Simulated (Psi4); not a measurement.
# CH4BFO2 (SMILES COB(O)F): a chain of runs, part 2 of 2

Psi4 1.11. The steps go on from the part before.

### Step 3. The harmonic vibrations at r2SCAN-D4/def2-SVP (density fitting) (run 2)

File calc.in:

```
memory 1.6 GB

molecule {
  C
  O 1 R2
  B 2 R3 1 A3
  O 3 R4 2 A4 1 D4
  F 3 R5 2 A5 1 D5
  H 1 R6 2 A6 3 D6
  H 1 R7 6 A7 2 D7
  H 1 R8 7 A8 6 D8
  H 4 R9 3 A9 5 D9

  R2 = 1.41438
  R3 = 1.347254
  A3 = 122.48911
  R4 = 1.361048
  A4 = 122.58735
  D4 = 0.00885
  R5 = 1.339844
  A5 = 117.44174
  D5 = -179.97043
  R6 = 1.101612
  A6 = 109.15493
  D6 = 120.15586
  R7 = 1.100854
  A7 = 109.15233
  D7 = 122.70172
  R8 = 1.101518
  A8 = 109.17479
  D8 = -118.08544
  R9 = 0.964534
  A9 = 112.04115
  D9 = -0.05207
}

set basis def2-SVP
set t 298.15
set rotational_symmetry_number 1

E, wfn = freq('r2scan-d4', return_wfn=True)
```

Started as:

```bash
$ psi4 calc.in calc.out -n 1
```

calc.out:

```text
Psi4 1.11 release

         ----------------------------------------------------------
                                   FINDIF
         ----------------------------------------------------------

  Using finite-differences of gradients to determine vibrational frequencies and
  normal modes. Resulting frequencies are only valid at stationary points.
    Generating geometries for use with 3-point formula.
    Displacement size will be 5.00e-03.
    Number of atoms is 9.
    Number of irreps is 1.
    Number of SALCs is 24.
    Translations projected? 1. Rotations projected? 0.
    Index of SALCs per irrep:
      1 :  0  1  2  3  4  5  6  7  8  9  10  11  12  13  14  15  16  17  18  19  20  21  22  23
    Number of SALCs per irrep:
      Irrep 1: 24
    Number of geometries (including reference) is 49.
    Number of displacements per irrep:
      Irrep 1: 48
 49 displacements needed ...

  //>>>>>>>>>>>>>>>>>>>>>>>>>>>>>>>>>>>//
  //    FiniteDifference Computations  //
  //<<<<<<<<<<<<<<<<<<<<<<<<<<<<<<<<<<<//

    -----------------------------------------------------------------------
                               Psi4 1.11 release

    h
    h
    h

    -----------------------------------------------------------------------

    Memory:     1.5 GiB
    Threads:    1
                ecpint, einsums, f̶o̶r̶t̶e̶, gauxc, gcp, g̶d̶m̶a̶, geometric, g̶p̶u̶_̶d̶f̶c̶c̶,
                i̶n̶t̶e̶g̶r̶a̶t̶o̶r̶x̶x̶, i̶p̶i̶, libefp, m̶d̶i̶, m̶p̶2̶d̶, m̶r̶c̶c̶, ooo,
                o̶p̶e̶n̶f̶e̶r̶m̶i̶o̶n̶p̶s̶i̶4̶, pcmsolver, p̶s̶i̶4̶f̶o̶c̶k̶c̶i̶, p̶s̶i̶x̶a̶s̶,
                p̶y̶e̶i̶n̶s̶u̶m̶s̶, r̶e̶s̶p̶, s̶i̶m̶i̶n̶t̶, s̶n̶s̶m̶p̶2̶,
                v̶2̶r̶d̶m̶_̶c̶a̶s̶s̶c̶f̶

gradient() will perform analytic gradient computation.

   => Loading Basis Set <=

    Name: DEF2-SVP
    Role: ORBITAL
    Keyword: BASIS

   => R2SCAN-D4(BJ,EEQ)ATM: Empirical Dispersion <=

        a1 =       0.515592
        a2 =       5.773429
       alp =      16.000000
        s6 =       1.000000
        s8 =       0.601875
        s9 =       1.000000
        ga =       3.000000
        gc =       2.000000
        wf =       6.000000

         ---------------------------------------------------------
                                   SCF
                              RKS Reference
                        1 Threads,   1525 MiB Core
         ---------------------------------------------------------

  ==> Geometry <==

    Molecular point group: c1
    Full point group: C1

    Geometry (in Bohr), charge = 0, multiplicity = 1:

       Center              X                  Y                   Z               Mass
    ------------   -----------------  -----------------  -----------------  -----------------
         C            0.000207121246     1.763795251023    -3.348371980503    12.000000000000
         O            0.000207121246     1.763795251023    -0.675581143178    15.994914619570
         B            0.000207121246    -0.383689637879     0.691943862824    11.009305360000
[... 5 lines of this table left out ...]
         H            0.001399796670    -4.048444552210     0.851981094692     1.007825032230

  Running in c1 symmetry.

  Rotational constants: A =      0.32088  B =      0.13098  C =      0.09469 [cm^-1]
  Rotational constants: A =   9619.71365  B =   3926.69245  C =   2838.73709 [MHz]
  Nuclear repulsion =  173.814255106392409

  Charge       = 0
  Multiplicity = 1
  Electrons    = 40
  Nalpha       = 20
  Nbeta        = 20

  ==> Algorithm <==

  SCF Algorithm Type is DF.
  DIIS enabled.
  MOM disabled.
  Fractional occupation disabled.
  Guess Type is SAD.
  Energy threshold   = 1.00e-08
  Density threshold  = 1.00e-08
  Integral threshold = 1.00e-12

  ==> Primary Basis <==

  Basis Set: DEF2-SVP
    Blend: DEF2-SVP
    Number of shells: 42
    Number of basis functions: 90
    Number of Cartesian functions: 95
    Spherical Harmonics?: true
    Max angular momentum: 2

  ==> DFT Potential <==

   => LibXC <=

    Version 7.1.2

   => Composite Functional: R2SCAN-D4BJEEQATM <=

    r2SCAN Meta-GGA XC Functional  (0.1021/acs.jpclett.0c02405)

    Deriv               =              1
    GGA                 =           TRUE
    Meta                =           TRUE

    Exchange Hybrid     =          FALSE
    MP2 Hybrid          =          FALSE

   => Exchange Functionals <=

    1.0000   XC_MGGA_X_R2SCAN

   => Correlation Functionals <=

    1.0000   XC_MGGA_C_R2SCAN

   => LibXC Density Thresholds  <==

    XC_MGGA_C_R2SCAN:  1.00E-15
    XC_MGGA_X_R2SCAN:  1.00E-11

   => Molecular Quadrature <=

    Radial Scheme          =       TREUTLER
    Pruning Scheme         =           NONE
    Nuclear Scheme         =       TREUTLER

    Blocking Scheme        =         OCTREE
    BS radius alpha        =              1
    Pruning alpha          =              1
    Radial Points          =             75
    Spherical Points       =            302
    Total Points           =         194122
    Total Blocks           =           1513
    Max Points             =            256
    Max Functions          =             89
    Weights Tolerance      =       1.00E-15

   => Loading Basis Set <=

    Name: (DEF2-SVP AUX)
    Role: JKFIT
    Keyword: DF_BASIS_SCF

  ==> Integral Setup <==

  DFHelper Memory: AOs need 0.030 GiB; user supplied 0.121 GiB.
  SCF_SUBTYPE=INCORE selected. In-core MEM_DF algorithm will be used.
  Using in-core AOs.

  ==> MemDFJK: Density-Fitted J/K Matrices <==

[... 39 lines left out ...]
                           Total Energy        Delta E     RMS |[F,P]|
[... 2 lines left out ...]
   @DF-RKS iter   1:  -315.10924015802811   -3.45584e-01   9.69046e-03 DIIS/ADIIS
[... 1 line left out ...]
   @DF-RKS iter   3:  -315.40703751024654   -6.10756e-01   1.70145e-03 DIIS/ADIIS
[... 1 line left out ...]
   @DF-RKS iter   5:  -315.41623997786002   -8.56898e-04   1.66827e-04 DIIS/ADIIS
[... 1 line left out ...]
   @DF-RKS iter   7:  -315.41632678404187   -7.91585e-06   1.59821e-05 DIIS
[... 1 line left out ...]
   @DF-RKS iter   9:  -315.41632758290206   -8.96486e-08   1.92851e-06 DIIS
[... 1 line left out ...]
   @DF-RKS iter  11:  -315.41632759614396   -6.14477e-11   2.31918e-08 DIIS
[... 1 line left out ...]
  Energy and wave function converged.
[... 34 lines left out ...]
  @DF-RKS Final Energy:  -315.41632759614629
[... 4 lines left out ...]
    One-Electron Energy =                -778.7372640559494812
[... 1 line left out ...]
    DFT Exchange-Correlation Energy =     -38.5673024226030350
[... 1 line left out ...]
    VV10 Nonlocal Energy =                  0.0000000000000000
[... 15 lines left out ...]
 Dipole X            :         -0.0004008            0.0010382            0.0006374
[... 1 line left out ...]
 Dipole Z            :          7.0951043           -7.5800733           -0.4849690
[... 154 lines left out ...]
    Weights Tolerance      =       1.00E-15
[... 21 lines left out ...]
   @DF-RKS iter SAD:  -314.76347786515299   -3.14763e+02   0.00000e+00
[... 1 line left out ...]
   @DF-RKS iter   2:  -314.79623364937049    3.13099e-01   1.37931e-02 DIIS/ADIIS
[... 1 line left out ...]
   @DF-RKS iter   4:  -315.41537930204157   -8.33075e-03   5.79767e-04 DIIS/ADIIS
[... 1 line left out ...]
   @DF-RKS iter   6:  -315.41631570266338   -7.89548e-05   4.93663e-05 DIIS
[... 1 line left out ...]
   @DF-RKS iter   8:  -315.41632434651405   -7.11950e-07   5.92908e-06 DIIS
[... 1 line left out ...]
   @DF-RKS iter  10:  -315.41632444869646   -1.31520e-08   1.30692e-07 DIIS
[... 1 line left out ...]
   @DF-RKS iter  12:  -315.41632444876080   -2.21689e-12   4.16554e-09 DIIS
[... 7 lines left out ...]
    Final Occupation by Irrep:
[... 9 lines left out ...]
    Nuclear Repulsion Energy =            173.8117896371672089
[... 1 line left out ...]
    Two-Electron Energy =                 328.0714215393782069
[... 1 line left out ...]
    Empirical Dispersion Energy =          -0.0011911169900469
[... 1 line left out ...]
    Total Energy =                       -315.4163244487608040
[... 15 lines left out ...]
 Dipole Y            :         -1.4634906            0.9356663           -0.5278243
[... 43 lines left out ...]
    Weights Tolerance      =       1.00E-15
[... 48 lines left out ...]
  Running in c1 symmetry.

  Rotational constants: A =      0.32089  B =      0.13098  C =      0.09469 [cm^-1]
  Rotational constants: A =   9619.99584  B =   3926.61308  C =   2838.72017 [MHz]
  Nuclear repulsion =  173.816741694459438

  Charge       = 0
  Multiplicity = 1
  Electrons    = 40
  Nalpha       = 20
  Nbeta        = 20

   => Molecular Quadrature <=

    Radial Scheme          =       TREUTLER
    Pruning Scheme         =           NONE
    Nuclear Scheme         =       TREUTLER

    Blocking Scheme        =         OCTREE
    BS radius alpha        =              1
    Pruning alpha          =              1
    Radial Points          =             75
    Spherical Points       =            302
    Total Points           =         194120
    Total Blocks           =           1509
    Max Points             =            256
    Max Functions          =             89
    Weights Tolerance      =       1.00E-15

   => Auxiliary Basis Set <=

  Basis Set: (DEF2-SVP AUX)
    Blend: DEF2-UNIVERSAL-JKFIT
    Number of shells: 149
    Number of basis functions: 453
    Number of Cartesian functions: 537
    Spherical Harmonics?: true
    Max angular momentum: 4

  Cached 100.0% of DFT collocation blocks in 0.997 [GiB].

  Minimum eigenvalue in the overlap matrix is 1.0814801325E-02.
  Reciprocal condition number of the overlap matrix is 2.0325824094E-03.
    Using symmetric orthogonalization.

  ==> Iterations <==

                           Total Energy        Delta E     RMS |[F,P]|

   @DF-RKS iter SAD:  -314.76383019906376   -3.14764e+02   0.00000e+00
   @DF-RKS iter   1:  -315.10913855943687   -3.45308e-01   9.69106e-03 DIIS/ADIIS
   @DF-RKS iter   2:  -314.79631744224213    3.12821e-01   1.37916e-02 DIIS/ADIIS
   @DF-RKS iter   3:  -315.40701922704960   -6.10702e-01   1.70263e-03 DIIS/ADIIS
   @DF-RKS iter   4:  -315.41537980697416   -8.36058e-03   5.79413e-04 DIIS/ADIIS
   @DF-RKS iter   5:  -315.41623618613136   -8.56379e-04   1.66801e-04 DIIS/ADIIS
   @DF-RKS iter   6:  -315.41631501396995   -7.88278e-05   4.92669e-05 DIIS
   @DF-RKS iter   7:  -315.41632291379727   -7.89983e-06   1.59565e-05 DIIS
   @DF-RKS iter   8:  -315.41632362018254   -7.06385e-07   5.96416e-06 DIIS
   @DF-RKS iter   9:  -315.41632371044943   -9.02669e-08   1.93134e-06 DIIS
   @DF-RKS iter  10:  -315.41632372365791   -1.32085e-08   1.30590e-07 DIIS
   @DF-RKS iter  11:  -315.41632372371993   -6.20162e-11   2.31147e-08 DIIS
   @DF-RKS iter  12:  -315.41632372372209   -2.16005e-12   4.14929e-09 DIIS
  Energy and wave function converged.

  ==> Post-Iterations <==

   Electrons on quadrature grid:
      Ntotal   =   40.0000214385 ; deviation = 2.144e-05

    Orbital Energies [Eh]
    ---------------------

    Doubly Occupied:

       1A    -24.480183     2A    -18.980405     3A    -18.971578
       4A    -10.100829     5A     -6.720376     6A     -1.134743
       7A     -0.996582     8A     -0.972234     9A     -0.658520
      10A     -0.535688    11A     -0.494119    12A     -0.469584
      13A     -0.432683    14A     -0.406973    15A     -0.397045
      16A     -0.383341    17A     -0.330398    18A     -0.322923
      19A     -0.294572    20A     -0.269534

    Virtual:

      21A      0.051357    22A      0.065786    23A      0.097733
      24A      0.108332    25A      0.144215    26A      0.149743
      27A      0.165715    28A      0.258414    29A      0.285293
[... 19 lines of this table left out ...]
      87A      3.505080    88A      3.708341    89A      3.776456
      90A      3.914821

    Final Occupation by Irrep:
              A
    DOCC [    20 ]
    NA   [    20 ]
    NB   [    20 ]

  @DF-RKS Final Energy:  -315.41632372372209

   => Energetics <=

    Nuclear Repulsion Energy =            173.8167416944594379
    One-Electron Energy =                -778.7429962037256246
    Two-Electron Energy =                 328.0789373201314447
    DFT Exchange-Correlation Energy =     -38.5678154304420460
    Empirical Dispersion Energy =          -0.0011911041452785
    VV10 Nonlocal Energy =                  0.0000000000000000
    Total Energy =                       -315.4163237237220869

Computation Completed

Properties will be evaluated at   0.000000,   0.000000,   0.000000 [a0]

Properties computed using the SCF density matrix

 Multipole Moments:

 ------------------------------------------------------------------------------------
     Multipole            Electronic (a.u.)      Nuclear  (a.u.)        Total (a.u.)
 ------------------------------------------------------------------------------------

 L = 1.  Multiply by 2.5417464519 to convert [e a0] to [Debye]
 Dipole X            :         -0.0002314            0.0010382            0.0008069
 Dipole Y            :         -1.4654671            0.9356663           -0.5298008
 Dipole Z            :          7.0945327           -7.5800733           -0.4855406
 Magnitude           :                                                    0.7186371

 ------------------------------------------------------------------------------------

	total time  =         21 seconds =       0.35 minutes

         ------------------------------------------------------------
                                   SCF GRAD
         ------------------------------------------------------------

  ==> Geometry <==

    Molecular point group: c1
    Full point group: C1

    Geometry (in Bohr), charge = 0, multiplicity = 1:

       Center              X                  Y                   Z               Mass
    ------------   -----------------  -----------------  -----------------  -----------------
         C            0.000207121246     1.763795251023    -3.348371980503    12.000000000000
         O            0.000207121246     1.763795251023    -0.675581143178    15.994914619570
         B            0.000207121246    -0.383689637879     0.691943862824    11.009305360000
[... 5 lines of this table left out ...]
         H            0.001399796670    -4.050477853839     0.851981094692     1.007825032230

  Nuclear repulsion =  173.816741694459438

   => Molecular Quadrature <=

    Radial Scheme          =       TREUTLER
    Pruning Scheme         =           NONE
    Nuclear Scheme         =       TREUTLER

    Blocking Scheme        =         OCTREE
    BS radius alpha        =              1
    Pruning alpha          =              1
    Radial Points          =             75
    Spherical Points       =            302
    Total Points           =         194120
    Total Blocks           =           1509
    Max Points             =            256
    Max Functions          =             89
    Weights Tolerance      =       1.00E-15

  -Total Gradient:
     Atom            X                  Y                   Z
    ------   -----------------  -----------------  -----------------
       1        0.000239316990    -0.000901588727    -0.000477566024
       2       -0.000032738818     0.000086325221     0.000046527908
       3        0.000064404735    -0.000033905833    -0.000078600356
[... 5 lines of this table left out ...]
       9       -0.000001572685    -0.000707842482     0.000392692278

	total time  =          4 seconds =       0.07 minutes

    Psi4 run time: 0:00:25.01

[set-up sections that repeat, and orbital energies of the middle runs, are left out above]
```

Wall time 18 min (1 thread of AMD EPYC 7R43 (Zen 3), shared host).

Time ran out before the run finished.

### Step 4. Results

What follows sums up all 2 parts.

| quantity | value |
| --- | --- |
| run 1, r2SCAN-D4/def2-SVP: total energy at the end | -315.41633 Eh |
| run 1, r2SCAN-D4/def2-SVP: dipole moment | 1.82 D |
| run 1, r2SCAN-D4/def2-SVP: HOMO energy | -7.33 eV |
| run 1, r2SCAN-D4/def2-SVP: LUMO energy | 1.40 eV |
| run 1, r2SCAN-D4/def2-SVP: HOMO–LUMO gap | 8.73 eV |
| run 1, r2SCAN-D4/def2-SVP: dispersion energy | -3.13 kJ/mol |
| run 2, r2SCAN-D4/def2-SVP | no result (timeout) |

The optimisation (run 1, r2SCAN-D4/def2-SVP) took 4 steps and changed the energy by -0.006 eV. 1 of the 2 runs did not end normally.
